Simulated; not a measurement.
# BaNb: structure types compared

2 trial structures of BaNb are relaxed, then compared.

Program: an electronic-structure code. Level of theory: DFT PBE, scalar-relativistic, plane waves, PAW. These are calculated values, not measurements.

### 1 The structure to begin with

The structure is tetragonal, space group P4/mmm (No. 123). The conventional cell has a = 3.496 Å, b = 3.496 Å, c = 4.583 Å, α = 90.00°, β = 90.00°, γ = 90.00°. Around Ba (site symmetry 4/mmm) lie 8 Nb at 3.37 Å and 4 Ba at 3.50 Å. Nb (site symmetry 4/mmm) is surrounded by 8 Ba at 3.37 Å and 4 Nb at 3.50 Å.

Coordinates:

```cif
data_structure
_symmetry_space_group_name_H-M 'P4/mmm'
_symmetry_Int_Tables_number 123
_cell_length_a 3.4963
_cell_length_b 3.4963
_cell_length_c 4.5826
_cell_angle_alpha 90.000
_cell_angle_beta 90.000
_cell_angle_gamma 90.000
_cell_volume 56.02
loop_
_atom_site_label
_atom_site_type_symbol
_atom_site_symmetry_multiplicity
_atom_site_Wyckoff_symbol
_atom_site_fract_x
_atom_site_fract_y
_atom_site_fract_z
_atom_site_occupancy
Ba1 Ba 1 d 0.50000 0.50000 0.50000 1
Nb1 Nb 1 a 0.00000 0.00000 0.00000 1
```

This is candidate A: CuAu (L1_0) type (P4/mmm, No. 123).

### 2 Probe: one point at the start (candidate A)

Contents of input.yaml:

```yaml
crystal:
  lattice:
    - [3.4962917149, 0.0, 0.0]
    - [0.0, 3.4962917149, 0.0]
    - [0.0, 0.0, 4.5826394977]
  atoms:
    - { symbol: Ba, position: [0.5, 0.5, 0.5] }
    - { symbol: Nb, position: [0.0, 0.0, 0.0] }
basis:
  ecutwfc: 420
kpoints:
  mp_grid: { grid: [6, 6, 4] }
hamiltonian:
  xc: pbe
scf:
  occupations: { method: gaussian, width: 0.1 }
  lower_state_search: "off"
output:
  forces: true
  stress: true
  eigenvalues: true
```

Launch:

```sh
dft run input.yaml --threads 1 --pin off --max-ram 2560MiB --backend cpu --events-out ev --progress --plain --runs-dir out
```

Log, shortened:

```text
[...]
SCF converged after 6 iterations
Free energy (F): -10499.009945 eV
[...]
E sigma→0 (E₀):  -10499.003576 eV
Entropy (-TS):   -0.012739 eV (-6.369 meV/atom)
Fermi energy:    12.657157 eV
[...]
--- Forces (eV/Å), atoms counted from 1 ---
  atom   1  Ba     0.00000000    -0.00000000    -0.00000000
  atom   2  Nb    -0.00000000     0.00000000     0.00000000
[...]
--- Stress (GPa, compression-positive) ---
       -1.166271       0.000000      -0.000000
        0.000000      -1.166271      -0.000000
       -0.000000      -0.000000       5.721487
  P = ⅓ Tr σ = 1.1296 GPa (11.296 kbar)
--- Band table (eV; the first three rows and the last of 30) ---
  k-point 0: bands = ["-42.4562", "-18.5349", "-18.4422", "-18.4422", "-14.7166", "0.0272", "0.8728", "0.8728", "8.8023", "10.4403", "10.7049", "13.0730", "13.0730", "14.2641", "14.9369", "16.7453"]
[...]
```

Wall time 3.6 s (1 thread of Intel Xeon Platinum 8259CL at 2.50GHz (Skylake/Cascade Lake), shared host); peak memory 0.39 GiB.

The probe gives pressure 1.1 GPa, largest force 0.00 eV/Å, gap on this mesh none (metal). The gap decides the next run's mesh: 16×16×12 points.

### 3 The relaxation (candidate A)

input.yaml, as its differences from that of step 2:

```diff
@@ -11,3 +11,3 @@
 kpoints:
-  mp_grid: { grid: [6, 6, 4] }
+  mp_grid: { grid: [16, 16, 12] }
 hamiltonian:
@@ -16,3 +16,2 @@
   occupations: { method: gaussian, width: 0.1 }
-  lower_state_search: "off"
 output:
@@ -21 +20,6 @@
   eigenvalues: true
+relax:
+  adjacent_minimum: "off"
+  f_tol: 0.01
+  max_steps: 80
+  cell: { stress_tol: 0.05 }
```

Launch:

```sh
dft run input.yaml --threads 1 --pin off --max-ram 2560MiB --backend cpu --events-out ev --progress --plain --runs-dir out
```

Log:

```text
Warning: RAYON_NUM_THREADS=1 ignored (pool sized by the plan → 1); use --threads N
Engine: dft, x86_64-unknown-linux-gnu
Pseudopotentials: kind: paw
Pseudopotential: Ba, paw, valence charge 10, recommended cutoff 420 eV (normal), Ba.paw
Pseudopotential: Nb, paw, valence charge 13, recommended cutoff 420 eV (normal), Nb.paw
Functional definition: PBE
  parameter kappa = 0.804
  parameter beta = 0.06672455060314922
  exchange = pbe_x(kappa = kappa, mu = beta*pi^2/3)
  correlation = pbe_c(beta = beta)
Crystal: 2 atoms, lattice volume = 56.018 Å³
Basis set: ecut = 420 eV, 1075 PW (Γ), exchange–correlation on 48×48×64 points (8 copies of the dense FFT grid, shifted against one another)
Bands: 16, of which v1, the nominal top of the filled ones, is band 12 counted from 1 (11 counted from 0)
Symmetry: 16 space group operations
Space group: P4/mmm (ITA 123), of the structure as read, at distance tolerance 3.8e-5 Å
k-points: 315 of 3072
Non-local potential: Ba, projectors of the file, l = 0: 3, l = 1: 2, l = 2: 2, l = 3: 2
Non-local potential: Nb, projectors of the file, l = 0: 3, l = 1: 2, l = 2: 2, l = 3: 1
PAW form: soft (Blöchl's): semilocal exchange-correlation on the pseudo side does not see the compensation charge
PAW one-centre angular grid: Ba, 194 points (default); XC on 64 Gauss nodes
PAW one-centre angular grid: Nb, 590 points (default); XC on 64 Gauss nodes
Initial density: superposition of atomic densities (neutral atoms: chi_scale 0, normalization atom), corrected by the library's trained network
Initial wavefunctions: pseudopotential atomic-orbital guess
Functional: x = pbe(κ = 0.804, μ = 0.2195149727645171), c = pbe(β = 0.06672455060314922)
SCF iter   1: F=—  HF=-10499.003042 eV  |F-HF|=—  |Δ(HF+E_count)|=         —  Δρ=4.85e-3  dr2=1.30e-2  ethr=1.77e-3  ⟨swp⟩=6.2  Hψ=30614  notcnv=0
preconditioner: auto → Kerker (q_TF=auto, 2.352 Å⁻¹)  [metal: Δε(μ)=0.008 eV  Ē_g=7.983 eV  σ=0.100 eV  W_gap=0.04  n_scr=14 (ndim 8)  ℏωp=17.9 eV  f_vac=0.000  D(μ)=3.25/eV (n_scr^D=28)]
SCF iter   2: F=—  HF=-10499.001653 eV  |F-HF|=—  |Δ(HF+E_count)|=   1.39e-3  Δρ=2.66e-3  dr2=3.83e-3  ethr=5.66e-5  ⟨swp⟩=1.2  Hψ=7616  notcnv=0
SCF iter   3: F=—  HF=-10499.001532 eV  |F-HF|=—  |Δ(HF+E_count)|=   1.21e-4  Δρ=5.92e-4  dr2=2.56e-4  ethr=1.67e-5  ⟨swp⟩=1.7  Hψ=5740  notcnv=0
SCF iter   4: F=—  HF=-10499.001529 eV  |F-HF|=—  |Δ(HF+E_count)|=   2.25e-6  Δρ=1.46e-4  dr2=1.69e-5  ethr=1.11e-6  ⟨swp⟩=2.1  Hψ=6694  notcnv=0
SCF iter   5: F=—  HF=-10499.001541 eV  |F-HF|=—  |Δ(HF+E_count)|=   1.21e-5  Δρ=5.04e-5  dr2=1.38e-6  ethr=7.35e-8  ⟨swp⟩=2.1  Hψ=7390  notcnv=0
SCF iter   6: F=—  HF=-10499.001541 eV  |F-HF|=—  |Δ(HF+E_count)|=  1.02e-10  Δρ=1.16e-5  dr2=1.08e-7  ethr=6.01e-9  ⟨swp⟩=2.1  Hψ=7814  notcnv=0
SCF iter   7: F=-10499.001541 eV  HF=-10499.001541 eV  |F-HF|=4.55e-11  |Δ(HF+E_count)|=   2.72e-9  Δρ=1.67e-6  dr2=1.42e-9  ethr=4.35e-10  ⟨swp⟩=4.7  Hψ=18544  notcnv=0
SCF 1 converged in 7 iterations: F = -10499.001541 eV  dr2 = 1.42e-9
relax step   1: F+E_penalty+E_count = -10499.00154141 eV  Δ(F+E_penalty+E_count) = +0.000e0 eV  max|allowed force component| = 1.440e-29 eV/Å  Δτ_max = 0.0000 Å  P = +0.873 GPa  Ω = 56.018 Å³  (7 SCF iters, dr2 threshold 1.00e-7 eV, accepted)
Crystal: 2 atoms, lattice volume = 56.886 Å³
Basis set: ecut = 420 eV, 1085 PW (Γ), exchange–correlation on 48×48×64 points (8 copies of the dense FFT grid, shifted against one another)
Initial density: handed on by an earlier stage of this run
Initial wavefunctions: those handed on with the density
iter 1 solved again at ethr=6.83e-5 eV; its pass at ethr=3.10e-3 eV (dr2=1.57e-2 eV) is discarded
SCF iter   1: F=—  HF=-10499.127379 eV  |F-HF|=—  |Δ(HF+E_count)|=         —  Δρ=5.46e-3  dr2=1.52e-2  ethr=6.83e-5  ⟨swp⟩=2.7  Hψ=40007  notcnv=0
preconditioner: auto → Kerker (q_TF=auto, 2.346 Å⁻¹)  [metal: Δε(μ)=0.006 eV  Ē_g=7.972 eV  σ=0.100 eV  W_gap=0.03  n_scr=14 (ndim 8)  ℏωp=17.8 eV  f_vac=0.000  D(μ)=2.78/eV (n_scr^D=28)]
SCF iter   2: F=—  HF=-10499.124696 eV  |F-HF|=—  |Δ(HF+E_count)|=   2.68e-3  Δρ=2.59e-3  dr2=3.20e-3  ethr=6.63e-5  ⟨swp⟩=1.4  Hψ=5604  notcnv=0
SCF iter   3: F=—  HF=-10499.124362 eV  |F-HF|=—  |Δ(HF+E_count)|=   3.34e-4  Δρ=6.16e-4  dr2=1.85e-4  ethr=1.39e-5  ⟨swp⟩=2.1  Hψ=7228  notcnv=0
SCF iter   4: F=—  HF=-10499.124403 eV  |F-HF|=—  |Δ(HF+E_count)|=   4.09e-5  Δρ=1.85e-4  dr2=1.42e-5  ethr=8.05e-7  ⟨swp⟩=2.2  Hψ=7799  notcnv=0
SCF iter   5: F=—  HF=-10499.124410 eV  |F-HF|=—  |Δ(HF+E_count)|=   6.99e-6  Δρ=2.98e-5  dr2=8.50e-7  ethr=6.18e-8  ⟨swp⟩=2.4  Hψ=7956  notcnv=0
SCF iter   6: F=-10499.124410 eV  HF=-10499.124410 eV  |F-HF|=1.41e-8  |Δ(HF+E_count)|=   9.87e-8  Δρ=4.88e-6  dr2=2.65e-8  ethr=8.70e-10  ⟨swp⟩=7.7  Hψ=29623  notcnv=0
SCF 2 converged in 6 iterations: F = -10499.124410 eV  dr2 = 2.65e-8
relax step   2: F+E_penalty+E_count = -10499.12440985 eV  Δ(F+E_penalty+E_count) = -1.229e-1 eV  max|allowed force component| = 3.944e-31 eV/Å  Δτ_max = 0.0000 Å  P = -0.126 GPa  Ω = 56.886 Å³  energy of the carried Pulay correction = -4.089e-5 eV  (6 SCF iters, dr2 threshold 2.00e-7 eV, accepted)
Crystal: 2 atoms, lattice volume = 56.495 Å³
Basis set: ecut = 420 eV, 1105 PW (Γ), exchange–correlation on 48×48×64 points (8 copies of the dense FFT grid, shifted against one another)
iter 1 solved again at ethr=4.25e-5 eV; its pass at ethr=3.10e-3 eV (dr2=9.77e-3 eV) is discarded
SCF iter   1: F=—  HF=-10499.269786 eV  |F-HF|=—  |Δ(HF+E_count)|=         —  Δρ=3.90e-3  dr2=9.52e-3  ethr=4.25e-5  ⟨swp⟩=3.1  Hψ=44890  notcnv=0
preconditioner: auto → Kerker (q_TF=auto, 2.349 Å⁻¹)  [metal: Δε(μ)=0.000 eV  Ē_g=8.079 eV  σ=0.100 eV  W_gap=0.00  n_scr=14 (ndim 8)  ℏωp=17.8 eV  f_vac=0.000  D(μ)=2.24/eV (n_scr^D=20)]
SCF iter   2: F=—  HF=-10499.268261 eV  |F-HF|=—  |Δ(HF+E_count)|=   1.52e-3  Δρ=2.11e-3  dr2=2.87e-3  ethr=4.14e-5  ⟨swp⟩=1.1  Hψ=5074  notcnv=0
SCF iter   3: F=—  HF=-10499.267960 eV  |F-HF|=—  |Δ(HF+E_count)|=   3.01e-4  Δρ=4.29e-4  dr2=4.25e-5  ethr=1.25e-5  ⟨swp⟩=2.3  Hψ=8498  notcnv=0
SCF iter   4: F=—  HF=-10499.267976 eV  |F-HF|=—  |Δ(HF+E_count)|=   1.60e-5  Δρ=1.57e-4  dr2=1.21e-5  ethr=1.85e-7  ⟨swp⟩=3.0  Hψ=9470  notcnv=0
SCF iter   5: F=—  HF=-10499.267973 eV  |F-HF|=—  |Δ(HF+E_count)|=   2.60e-6  Δρ=4.32e-5  dr2=8.81e-7  ethr=5.27e-8  ⟨swp⟩=2.2  Hψ=8260  notcnv=0
SCF iter   6: F=—  HF=-10499.267973 eV  |F-HF|=—  |Δ(HF+E_count)|=   2.49e-8  Δρ=2.00e-5  dr2=2.73e-7  ethr=8.70e-10  ⟨swp⟩=9.0  Hψ=33800  notcnv=0
SCF iter   7: F=-10499.267973 eV  HF=-10499.267973 eV  |F-HF|=1.60e-8  |Δ(HF+E_count)|=   5.18e-8  Δρ=5.78e-6  dr2=2.37e-8  ethr=8.70e-10  ⟨swp⟩=5.0  Hψ=18498  notcnv=0
SCF 3 converged in 7 iterations: F = -10499.267973 eV  dr2 = 2.37e-8
relax step   3: F+E_penalty+E_count = -10499.26797311 eV  Δ(F+E_penalty+E_count) = -1.436e-1 eV  max|allowed force component| = 4.437e-31 eV/Å  Δτ_max = 0.0000 Å  P = -0.485 GPa  Ω = 56.495 Å³  energy of the carried Pulay correction = -7.982e-6 eV  (7 SCF iters, dr2 threshold 2.00e-7 eV, accepted)
[... from here on, the SCF cycles and remarks between the steps are left out ...]
relax step   4: F+E_penalty+E_count = -10499.40589683 eV  Δ(F+E_penalty+E_count) = -1.379e-1 eV  max|allowed force component| = 3.698e-31 eV/Å  Δτ_max = 0.0000 Å  P = +0.497 GPa  Ω = 54.499 Å³  energy of the carried Pulay correction = +1.210e-4 eV  (6 SCF iters, dr2 threshold 2.00e-7 eV, accepted)
relax step   5: F+E_penalty+E_count = -10499.46926220 eV  Δ(F+E_penalty+E_count) = -6.337e-2 eV  max|allowed force component| = 5.916e-31 eV/Å  Δτ_max = 0.0000 Å  P = +0.036 GPa  Ω = 54.615 Å³  energy of the carried Pulay correction = +1.242e-4 eV  (5 SCF iters, dr2 threshold 2.00e-7 eV, accepted)
relax step   6: F+E_penalty+E_count = -10499.48400220 eV  Δ(F+E_penalty+E_count) = -1.474e-2 eV  max|allowed force component| = 3.402e-30 eV/Å  Δτ_max = 0.0000 Å  P = +0.599 GPa  Ω = 53.796 Å³  energy of the carried Pulay correction = +1.826e-4 eV  (7 SCF iters, dr2 threshold 2.00e-7 eV, accepted)
relax step   7: F+E_penalty+E_count = -10499.48555656 eV  Δ(F+E_penalty+E_count) = -1.554e-3 eV  max|allowed force component| = 3.205e-30 eV/Å  Δτ_max = 0.0000 Å  P = -0.157 GPa  Ω = 54.572 Å³  energy of the carried Pulay correction = +1.351e-4 eV  (6 SCF iters, dr2 threshold 2.00e-7 eV, accepted)
relax step   8: F+E_penalty+E_count = -10499.48564785 eV  Δ(F+E_penalty+E_count) = -9.129e-5 eV  max|allowed force component| = 8.875e-31 eV/Å  Δτ_max = 0.0000 Å  P = -0.003 GPa  Ω = 54.418 Å³  energy of the carried Pulay correction = +1.440e-4 eV  (5 SCF iters, dr2 threshold 1.01e-7 eV, accepted)
relax step   9: F+E_penalty+E_count = -10499.49564976 eV  Δ(F+E_penalty+E_count) = -1.000e-2 eV  max|allowed force component| = 8.135e-31 eV/Å  Δτ_max = 0.0000 Å  P = +0.282 GPa  Ω = 54.418 Å³  stress off target by 7.99e-1 GPa  SCF on the basis re-selected at this cell (its energy is not comparable with the rows above)  (7 SCF iters)
relax step  10: F+E_penalty+E_count = -10499.49705278 eV  Δ(F+E_penalty+E_count) = -1.403e-3 eV  max|allowed force component| = 8.875e-31 eV/Å  Δτ_max = 0.0000 Å  P = +0.052 GPa  Ω = 54.659 Å³  energy of the carried Pulay correction = -1.242e-5 eV  (4 SCF iters, dr2 threshold 2.00e-7 eV, accepted)
relax step  11: F+E_penalty+E_count = -10499.49711629 eV  Δ(F+E_penalty+E_count) = -6.350e-5 eV  max|allowed force component| = 0.000e0 eV/Å  Δτ_max = 0.0000 Å  P = +0.003 GPa  Ω = 54.712 Å³  energy of the carried Pulay correction = -1.507e-5 eV  (4 SCF iters, dr2 threshold 6.70e-8 eV, accepted)
iter 1 solved again at ethr=5.20e-7 eV; its pass at ethr=3.10e-3 eV (dr2=1.20e-4 eV) is discarded
SCF iter   1: F=—  HF=-10499.497146 eV  |F-HF|=—  |Δ(HF+E_count)|=         —  Δρ=1.50e-5  dr2=1.73e-8  ethr=5.20e-7  ⟨swp⟩=3.1  Hψ=46543  notcnv=0
eigensolver tolerance schedule: the retry pair's looser diagonalisation over-reported the residual by 6913.05 of it (diagonalisation noise at an unbounded share of the residual, at the tolerance the schedule requests for it); recorded, not acted on — ethr = c·dr2/N_el stays at c = 1.0e-1
preconditioner: auto → Kerker (q_TF=auto, 2.361 Å⁻¹)  [metal: Δε(μ)=0.002 eV  Ē_g=8.405 eV  σ=0.100 eV  W_gap=0.01  n_scr=16 (ndim 8)  ℏωp=18.1 eV  f_vac=0.000  D(μ)=2.14/eV (n_scr^D=16)]
SCF iter   2: F=—  HF=-10499.497132 eV  |F-HF|=—  |Δ(HF+E_count)|=   1.33e-5  Δρ=7.74e-6  dr2=4.38e-9  ethr=7.52e-11  ⟨swp⟩=3.2  Hψ=10641  notcnv=0
SCF iter   3: F=—  HF=-10499.497132 eV  |F-HF|=—  |Δ(HF+E_count)|=   7.66e-8  Δρ=1.86e-6  dr2=1.02e-9  ethr=1.90e-11  ⟨swp⟩=2.7  Hψ=8629  notcnv=0
SCF iter   4: F=—  HF=-10499.497132 eV  |F-HF|=—  |Δ(HF+E_count)|=   3.02e-9  Δρ=4.06e-7  dr2=7.85e-11  ethr=4.45e-12  ⟨swp⟩=2.0  Hψ=6547  notcnv=0
SCF iter   5: F=-10499.497132 eV  HF=-10499.497132 eV  |F-HF|=3.64e-12  |Δ(HF+E_count)|=  9.09e-11  Δρ=1.00e-7  dr2=6.27e-12  ethr=1.00e-12  ⟨swp⟩=6.9  Hψ=22575  notcnv=0
SCF 12 converged in 5 iterations: F = -10499.497132 eV  dr2 = 6.27e-12
relax step  12: F+E_penalty+E_count = -10499.49713237 eV  Δ(F+E_penalty+E_count) = -1.608e-5 eV  max|allowed force component| = 1.381e-30 eV/Å  Δτ_max = 0.0000 Å  P = +0.003 GPa  Ω = 54.712 Å³  stress off target by 3.88e-3 GPa  SCF on the basis re-selected at this cell (its energy is not comparable with the rows above)  (5 SCF iters)
basis re-selected at this cell: Δ(F+E_penalty+E_count) = -1.608e-5 eV, ΔP = +0.000 GPa vs the last step (what re-selecting the basis moved, of the pressure what is left beyond the Pulay correction that the steps carried, after the strain that the cell walked since its last selection, with what the two solves' SCF thresholds leave and, on support functions, any second-order correction that the steps lacked; it is no measure of the basis error at this ecutwfc). This SCF's stress stands 3.88e-3 GPa from its target on what of the cell is left free (relax.cell.stress_tol is 5.00e-2 GPa) and its largest allowed force component is 1.38e-30 eV/Å (relax.f_tol is 1.00e-2 eV/Å): within both
SCF converged after 5 iterations
Free energy (F): -10499.497132 eV
Harris-Foulkes:  -10499.497132 eV  (|F-HF|=3.64e-12)
Internal energy: -10499.486427 eV  (E = F + TS)
E sigma→0 (E₀):  -10499.491780 eV
Entropy (-TS):   -0.010706 eV (-5.353 meV/atom)
Fermi energy:    12.941791 eV
--- Per-component energies (eV) ---
  E_band       = -138.180476
  E_kinetic    = 562.958502
  E_local      = -1150.787707  (includes V_loc(G=0)·N_el)
  E_nonlocal   = 179.863774
  E_hartree    = 380.725068
  E_xc         = -342.752746
  E_vxc        = -347.749729  (∫ρ·V_xc dr)
  E_paw        = -8299.990664  (= ΣΔE_a)
  E_vpaw       = -143.915489  (= ΣTr[D̂ρ^β])
  E_aug_tail   = 0.000005  (compensation charges beyond the density's cutoff)
  E_ewald      = -1829.502658
  E_smearing   = -0.010706  (= −TS)
  E_closure    = -0.000000  (closes the sum)
  Σ components = -10499.497132   (vs F -10499.497132, Δ=0.00e0)
--- Forces (eV/Å), atoms counted from 1 ---
  atom   1  Ba     0.00000000    -0.00000000     0.00000000
  atom   2  Nb    -0.00000000    -0.00000000     0.00000000
  max |Σ_I F_I| component: 3.55e-30 eV/Å
--- Stress (GPa, compression-positive) ---
        0.002120      -0.000000       0.000000
       -0.000000       0.002120       0.000000
        0.000000       0.000000       0.003884
  P = ⅓ Tr σ = 0.0027 GPa (0.027 kbar)
--- Band table (eV; the first three rows and the last of 315) ---
  k-point 0: bands = ["-41.8319", "-17.8785", "-17.6456", "-17.6456", "-15.3861", "-0.4811", "1.5685", "1.5685", "8.7720", "11.3484", "11.5362", "13.4051", "14.6130", "14.7153", "14.7153", "16.0071"]
  k-point 1: bands = ["-41.8319", "-17.8793", "-17.6456", "-17.6456", "-15.3847", "-0.4902", "1.5682", "1.5682", "8.8341", "11.3571", "11.5613", "13.3854", "14.5556", "14.7323", "14.7323", "15.8451"]
  k-point 2: bands = ["-41.8319", "-17.8812", "-17.6456", "-17.6456", "-15.3811", "-0.5149", "1.5672", "1.5672", "9.0118", "11.3814", "11.6357", "13.3312", "14.3971", "14.7798", "14.7798", "15.4128"]
  k-point 314: bands = ["-41.7516", "-18.0299", "-18.0299", "-17.7812", "-14.0098", "-1.7246", "-1.7246", "0.8319", "10.7368", "11.1752", "12.6632", "12.6632", "13.5092", "13.7173", "13.7173", "17.4670"]
--- Relaxed structure (10 steps of the walk, 10 accepted, 2 SCFs on fresh bases) ---
  F+E_penalty+E_count = -10499.49713237 eV   max|allowed force component| = 1.381e-30 eV/Å   (the final SCF, on the basis selected at the relaxed cell)
  cell:  # Å, volume = 54.7124 Å³
    - [3.0956115475137835, 7.919242739598854e-34, 8.403219163616035e-33]
    - [-1.3198737899331423e-33, 3.095611547513784, -1.2978758934342564e-33]
    - [1.2571197462867527e-32, -1.701144474592165e-33, 5.709436334630079]
  atoms:
    - { symbol: Ba, position: [0.49999999999999994, 0.49999999999999994, 0.49999999999999994] }
    - { symbol: Nb, position: [4.5677728154695395e-35, -1.420292910471774e-34, -1.9344726224211108e-35] }
```

Run time: 4.7 min. Hardware: 1 thread of Intel Xeon Platinum 8259CL at 2.50GHz (Skylake/Cascade Lake), shared host.


### 4 Candidate B: CuPt (L1_1) type (R-3m, No. 166)

Symmetry: R-3m, No. 166, trigonal system. The conventional cell has a = 3.351 Å, b = 3.351 Å, c = 16.012 Å, α = 90.00°, β = 90.00°, γ = 120.00°. Around Ba (site symmetry -3m) lie 6 Nb at 3.30 Å and 6 Ba at 3.35 Å. Nb (site symmetry -3m) is surrounded by 6 Ba at 3.30 Å and 6 Nb at 3.35 Å.

```
CELL_PARAMETERS angstrom
1.67567 0.96745 5.33732
-1.67567 0.96745 5.33732
0.00000 -1.93490 5.33732
ATOMIC_POSITIONS crystal
Ba 0.00000 0.00000 0.00000
Nb 0.50000 0.50000 0.50000
```

### 5 Probe: one point at the start (candidate B)

Contents of input.yaml:

```yaml
crystal:
  lattice:
    - [1.6756695779, 0.9674482819, 5.3373179148]
    - [-1.6756695779, 0.9674482819, 5.3373179148]
    - [0.0, -1.9348965637, 5.3373179148]
  atoms:
    - { symbol: Ba, position: [0.0, 0.0, 0.0] }
    - { symbol: Nb, position: [0.5, 0.5, 0.5] }
basis:
  ecutwfc: 420
kpoints:
  mp_grid: { grid: [6, 6, 6] }
hamiltonian:
  xc: pbe
scf:
  occupations: { method: gaussian, width: 0.1 }
  lower_state_search: "off"
output:
  forces: true
  stress: true
  eigenvalues: true
```

Launch:

```sh
dft run input.yaml --threads 1 --pin off --max-ram 2560MiB --backend cpu --events-out ev --progress --plain --runs-dir out
```

Log, shortened:

```text
[...]
SCF converged after 6 iterations
Free energy (F): -10499.208494 eV
[...]
E sigma→0 (E₀):  -10499.201110 eV
Entropy (-TS):   -0.014768 eV (-7.384 meV/atom)
Fermi energy:    14.009398 eV
[...]
--- Forces (eV/Å), atoms counted from 1 ---
  atom   1  Ba     0.00000000     0.00000000     0.00000000
  atom   2  Nb    -0.00000000     0.00000000     0.00000000
[...]
--- Stress (GPa, compression-positive) ---
        1.231382       0.000000       0.000000
        0.000000       1.231382       0.000000
        0.000000       0.000000       5.674640
  P = ⅓ Tr σ = 2.7125 GPa (27.125 kbar)
--- Band table (eV; the first three rows and the last of 32) ---
  k-point 0: bands = ["-41.0445", "-17.1774", "-16.9107", "-16.9107", "-14.1535", "0.5508", "2.4881", "2.4881", "9.6454", "12.4622", "14.1077", "14.1077", "14.8694", "14.8694", "15.5360", "17.7491"]
[...]
```

Run time: 3.2 s. Hardware: 1 thread of Intel Xeon Platinum 8259CL at 2.50GHz (Skylake/Cascade Lake), shared host; peak memory 0.39 GiB.

From the probe: pressure 2.7 GPa, largest force 0.00 eV/Å, gap on this mesh none (metal). By this gap the next run takes a mesh of 18×18×18.

(Part 1 of 2 ends here.)
